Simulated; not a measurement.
A first try at the interaction energy of a dimer with the counterpoise correction of B₂H₄Si, SMILES B1B[SiH2]1, using the program through its Python package.

`run_dimer.py`:
```python
"""Binding of a B2H4Si dimer at a trial geometry."""

import dft as az

FIRST = [
    ("B", (-1.0511, -0.3599, -0.2087)),
    ("B", (0.5269, -0.3662, -0.9417)),
    ("Si", (0.2866, 0.434, 0.72)),
    ("H", (-2.1759, -0.5607, -0.2976)),
    ("H", (1.2388, -0.6819, -1.8525)),
    ("H", (0.3555, 1.9182, 0.7163)),
    ("H", (0.8195, -0.3837, 1.864)),
]
SECOND = [
    ("B", (2.4124, 0.906, 4.7203)),
    ("B", (1.2898, -0.4111, 4.5395)),
    ("Si", (1.5645, 0.3409, 6.2183)),
    ("H", (3.2318, 1.567, 4.2674)),
    ("H", (0.737, -1.204, 3.8312)),
    ("H", (2.3213, -0.5124, 7.1706)),
    ("H", (0.4401, 1.2316, 6.6696)),
]

def energy(atoms, ghosts=()):
    molecule = az.Crystal.molecule()
    for symbol, xyz in atoms:
        molecule = molecule.atom(symbol, xyz)
    calc = (
        molecule.calculation()
        .basis(gaussian="def2-SVPD")
        .functional("HF")
        .kpoints(2, 2, 2)
    )
    deck = calc.input()
    if ghosts:
        deck = deck.set(az.key.basis.gaussian.ghost_atoms, [{"symbol": s, "position_ang": list(xyz)} for s, xyz in ghosts])
    return az.Session.from_dict(deck).plan().execute().report["free_energy_ev"]

# monomers in their own basis and in the basis of the dimer
both = energy(FIRST + SECOND)
alone = energy(FIRST) + energy(SECOND)
ghosted = energy(FIRST, SECOND) + energy(SECOND, FIRST)
print(f"dimer {both:.6f} eV")
print(f"interaction, uncorrected   {96.485332 * (both - alone):8.3f} kJ/mol")
print(f"interaction, counterpoise  {96.485332 * (both - ghosted):8.3f} kJ/mol")
print(f"basis-set superposition    {96.485332 * (alone - ghosted):8.3f} kJ/mol")
```

`python run_dimer.py` gives:
```text
Traceback (most recent call last):
  File "run_dimer.py", line 40, in <module>
    both = energy(FIRST + SECOND)
  File "run_dimer.py", line 37, in energy
    return az.Session.from_dict(deck).plan().execute().report["free_energy_ev"]
           ~~~~~~~~~~~~~~~~~~~~^^^^^^
dft.RefusalError: invalid value for `basis.gaussian`: such a run doesn't read kpoints; remove what it names
```

Why does it end like this?

The fault: a molecule in a Gaussian basis takes no k-points. The correction:

`run_dimer.py`
```python
"""Binding of a B2H4Si dimer at a trial geometry."""

import dft as az

FIRST = [
    ("B", (-1.0511, -0.3599, -0.2087)),
    ("B", (0.5269, -0.3662, -0.9417)),
    ("Si", (0.2866, 0.434, 0.72)),
    ("H", (-2.1759, -0.5607, -0.2976)),
    ("H", (1.2388, -0.6819, -1.8525)),
    ("H", (0.3555, 1.9182, 0.7163)),
    ("H", (0.8195, -0.3837, 1.864)),
]
SECOND = [
    ("B", (2.4124, 0.906, 4.7203)),
    ("B", (1.2898, -0.4111, 4.5395)),
    ("Si", (1.5645, 0.3409, 6.2183)),
    ("H", (3.2318, 1.567, 4.2674)),
    ("H", (0.737, -1.204, 3.8312)),
    ("H", (2.3213, -0.5124, 7.1706)),
    ("H", (0.4401, 1.2316, 6.6696)),
]

def energy(atoms, ghosts=()):
    molecule = az.Crystal.molecule()
    for symbol, xyz in atoms:
        molecule = molecule.atom(symbol, xyz)
    calc = (
        molecule.calculation()
        .basis(gaussian="def2-SVPD")
        .functional("HF")
    )
    deck = calc.input()
    if ghosts:
        deck = deck.set(az.key.basis.gaussian.ghost_atoms, [{"symbol": s, "position_ang": list(xyz)} for s, xyz in ghosts])
    return az.Session.from_dict(deck).plan().execute().report["free_energy_ev"]

# monomers in their own basis and in the basis of the dimer
both = energy(FIRST + SECOND)
alone = energy(FIRST) + energy(SECOND)
ghosted = energy(FIRST, SECOND) + energy(SECOND, FIRST)
print(f"dimer {both:.6f} eV")
print(f"interaction, uncorrected   {96.485332 * (both - alone):8.3f} kJ/mol")
print(f"interaction, counterpoise  {96.485332 * (both - ghosted):8.3f} kJ/mol")
print(f"basis-set superposition    {96.485332 * (alone - ghosted):8.3f} kJ/mol")
```

The mended script runs so:

```console
$ python run_dimer.py
dimer -18521.136239 eV
interaction, uncorrected     12.543 kJ/mol
interaction, counterpoise    14.200 kJ/mol
basis-set superposition       1.657 kJ/mol
```

Caveats:
- Total energies depend on the basis set; only differences at equal settings carry meaning.
- The dimer is a generated trial pose of unrelaxed monomers, not a minimum, so the figure is no binding energy, and the basis set is small.
- Hartree-Fock leaves correlation out, so bond, atomisation and ionisation energies come out well too low.
- This level lacks the dispersion part of the attraction (electrostatics and induction are there), which can decide the sign where the interaction is weak.
